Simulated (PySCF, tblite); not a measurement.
# C5H8O2: tautomers, NMR shifts, part 4 of 4

tblite 0.8.0 and PySCF 2.14.0. Atoms count from 0. The steps go on from the part before.

## Step 30: NMR shifts (C5H8O2, C=C(O)CC(C)=O): GIAO PBE0/pcSseg-1

The job: settings as JSON, then the geometry in Å.

```
{"job": {"kind": "nmr", "xc": "PBE0", "basis": "pcSseg-1", "pop": false}, "charge": 0, "multiplicity": 1}
C     -1.948768     1.263110    -0.224154
C     -1.380852     0.086129     0.002192
O     -1.838718    -1.046997    -0.579914
C     -0.197298    -0.079518     0.940561
C      0.912687    -0.788149     0.197076
C      2.184903    -0.014338     0.025364
O      0.741437    -1.896725    -0.259199
H     -2.793746     1.343795    -0.881966
H     -1.604661     2.155874     0.261235
H     -1.156400    -1.740285    -0.517221
H      0.118645     0.886456     1.325689
H     -0.515175    -0.716640     1.772040
H      2.932316    -0.617309    -0.483563
H      1.975087     0.879352    -0.560365
H      2.561716     0.301223     0.995953
```

With the program's defaults for keys left out, this is: GIAO PBE0/pcSseg-1 NMR shielding, non-relativistic, gas phase.

Output:

```text
coarse grid: 12568 points
cycle   1  E = -345.1061768393  dE =  1.056e+00  |g| = 9.452e-01  |ddm| = 3.420e+00
cycle   2  E = -344.7190373237  dE =  3.871e-01  |g| = 1.718e+00  |ddm| = 2.115e+00
cycle   3  E = -345.2671814621  dE = -5.481e-01  |g| = 2.507e-01  |ddm| = 1.577e+00
cycle   4  E = -345.2799053933  dE = -1.272e-02  |g| = 6.763e-02  |ddm| = 2.250e-01
cycle   5  E = -345.2805712575  dE = -6.659e-04  |g| = 2.668e-02  |ddm| = 5.810e-02
cycle   6  E = -345.2807184029  dE = -1.471e-04  |g| = 4.547e-03  |ddm| = 2.285e-02
cycle   7  E = -345.2807222179  dE = -3.815e-06  |g| = 1.145e-03  |ddm| = 3.809e-03
final grid: 121432 points
cycle   8  E = -345.3436770101  dE = -2.029e-05  |g| = 1.395e-02  |ddm| = 2.776e-02
cycle   9  E = -345.3435888073  dE =  8.820e-05  |g| = 2.578e-02  |ddm| = 2.730e-02
cycle  10  E = -345.3437136855  dE = -1.249e-04  |g| = 2.456e-03  |ddm| = 1.893e-02
cycle  11  E = -345.3437148711  dE = -1.186e-06  |g| = 4.222e-04  |ddm| = 1.838e-03
cycle  12  E = -345.3437149000  dE = -2.891e-08  |g| = 1.679e-04  |ddm| = 4.649e-04
cycle  13  E = -345.3437149053  dE = -5.254e-09  |g| = 4.182e-05  |ddm| = 1.534e-04
cycle  14  E = -345.3437149056  dE = -3.597e-10  |g| = 1.663e-05  |ddm| = 4.412e-05
converged SCF energy = -345.3437149056

GIAO shielding tensors (ppm)
atom      isotropic    diamagn.    paramagn.     s11        s22        s33       span
  0 C       95.855     254.659    -158.803      4.317    129.503    153.747    149.430
  1 C       28.149     255.417    -227.268    -80.332     56.576    108.203    188.536
  2 O      200.121     392.392    -192.270    112.992    211.186    276.186    163.195
  3 C      136.267     253.633    -117.366    119.355    134.547    154.899     35.544
  4 C      -30.305     252.688    -282.993   -108.184    -84.957    102.226    210.410
  5 C      153.190     251.673     -98.483    131.240    137.227    191.103     59.864
  6 O     -302.370     402.504    -704.874   -852.038   -392.344    337.274   1189.312
  7 H       27.293      29.724      -2.430     24.709     25.211     31.960      7.251
  8 H       27.699      32.161      -4.463     25.653     26.056     31.387      5.734
  9 H       24.894      33.904      -9.009     14.633     24.463     35.586     20.953
 10 H       28.452      34.158      -5.706     26.208     28.380     30.769      4.561
 11 H       28.891      30.497      -1.606     26.548     26.923     33.204      6.656
 12 H       29.619      28.719       0.901     26.082     27.766     35.011      8.929
 13 H       28.971      30.835      -1.864     26.018     29.129     31.765      5.747
 14 H       29.388      29.305       0.083     26.282     29.027     32.854      6.573
```

Run time: 28 s. Hardware: 1 thread of Arm Neoverse N1, shared host; peak memory 0.87 GiB.

Shifts follow as δ = σ(reference) − σ, with reference shieldings (ppm) from runs at the same level and on the same kind of geometry: ¹H TMS 31.72, ¹³C TMS 186.9, ¹⁷O H2O 336.1. The references are single molecules in the gas phase, so shifts against H2O, NH3, PH3, H3PO4 or CFCl3 are not on the usual liquid scales and can be off by tens of ppm. Atoms listed in one row are averaged.

| atoms | environment | σ (ppm) | δ (ppm) | δ scaled to CDCl3 |
| --- | --- | --- | --- | --- |
| C4 | ketone carbonyl carbon | -30.3 | 217.2 | 210.1 |
| C1 | alkene carbon bearing oxygen | 28.1 | 158.8 | 153.1 |
| C0 | β carbon of an enol-ether or enamine type C=C | 95.9 | 91.1 | 87.0 |
| C3 | sp3 CH2 α to a carbonyl | 136.3 | 50.7 | 47.5 |
| C5 | methyl carbon α to a carbonyl | 153.2 | 33.7 | 31.0 |
| H9 | hydrogen on an enol oxygen | 24.89 | 6.82 | – |
| H7 | hydrogen on a β carbon of an enol-ether or enamine type C=C | 27.29 | 4.42 | 4.28 |
| H8 | hydrogen on a β carbon of an enol-ether or enamine type C=C | 27.70 | 4.02 | 3.89 |
| H10, H11 | hydrogen on an sp3 CH2 α to a carbonyl | 28.67 | 3.05 | 2.98 |
| H12, H13, H14 | hydrogen on a methyl carbon α to a carbonyl | 29.33 | 2.39 | 2.36 |
| O6 | ketone oxygen | -302.4 | 638.4 | – |
| O2 | enol oxygen | 200.1 | 136.0 | – |

The scaled column applies a straight-line fit of computed shieldings to shifts measured in CDCl3 (root-mean-square error 0.16 ppm for H, 1.9 ppm for C).

## Step 31: Spectra of the species

The job: settings as JSON, then the geometry in Å.

```
{"job": {"kind": "ta", "tautomers": ["C=C(O)CC(C)=O", "CC(=O)C=C(C)O", "C=C(O)C=C(C)O", "C=C(O)CC(=C)O"], "level": {"xc": "M06-2X", "basis": "def2-TZVP", "grid": 3, "solvents": ["methanol", "water"]}, "spectra": true}, "charge": 0, "multiplicity": 1}
C     -2.087712     0.640599    -0.162699
C     -1.029439    -0.358834    -0.518634
O     -0.866902    -0.818339    -1.618885
C     -0.100673    -0.709793     0.637213
C      1.023820     0.315362     0.555642
C      2.160521    -0.102471    -0.326771
O      0.950010     1.376914     1.117597
H     -1.622526     1.483204     0.346784
H     -2.802939     0.186912     0.521221
H     -2.608320     0.980488    -1.054028
H     -0.620500    -0.608521     1.587894
H      0.291177    -1.715481     0.499384
H      2.845211     0.726120    -0.486754
H      2.697672    -0.928344     0.136284
H      1.761772    -0.451835    -1.278073
```

Output:

```text
nmr CC(=O)/C=C(/C)O +0: GIAO PBE0/pcSseg-1 NMR shielding, non-relativistic, gas phase
nmr CC(=O)CC(C)=O +0: GIAO PBE0/pcSseg-1 NMR shielding, non-relativistic, gas phase
nmr C=C(O)CC(C)=O +0: GIAO PBE0/pcSseg-1 NMR shielding, non-relativistic, gas phase
```

Wall time 83 s (1 thread of Arm Neoverse N1, shared host); peak memory 0.87 GiB.

This step only lists the spectra that were run on the species above.

## Step 32: Results

What follows sums up all 4 parts.

| quantity | value |
| --- | --- |
| strongest single infrared mode (GFN2-xTB) | 1762 cm⁻¹, 682 km/mol |
| zero-point energy (GFN2-xTB) | 75.0 kcal/mol |
| ΔH above the first form, form 0 (M06-2X/def2-TZVP) | 0.0 kJ/mol |
| ΔH above the first form, form 1 (M06-2X/def2-TZVP) | -23.3 kJ/mol |
| ΔH above the first form, form 2 (M06-2X/def2-TZVP) | 38.6 kJ/mol |
| ΔH above the first form, form 3 (M06-2X/def2-TZVP) | 53.8 kJ/mol |
| ΔH above the first form, form 4 (M06-2X/def2-TZVP) | 87.8 kJ/mol |

In words: All 39 modes are real, so the xTB geometry is a minimum. The strongest single mode, at 1762 cm⁻¹, is carried by C4, C1, O6, O2. Unscaled tight-binding wavenumbers are off by several per cent, some by more. Its intensities can rank the bands wrongly. At M06-2X/def2-TZVP the ΔH above the first form runs from -23.3 kJ/mol (form 1) to 87.8 kJ/mol (form 4).
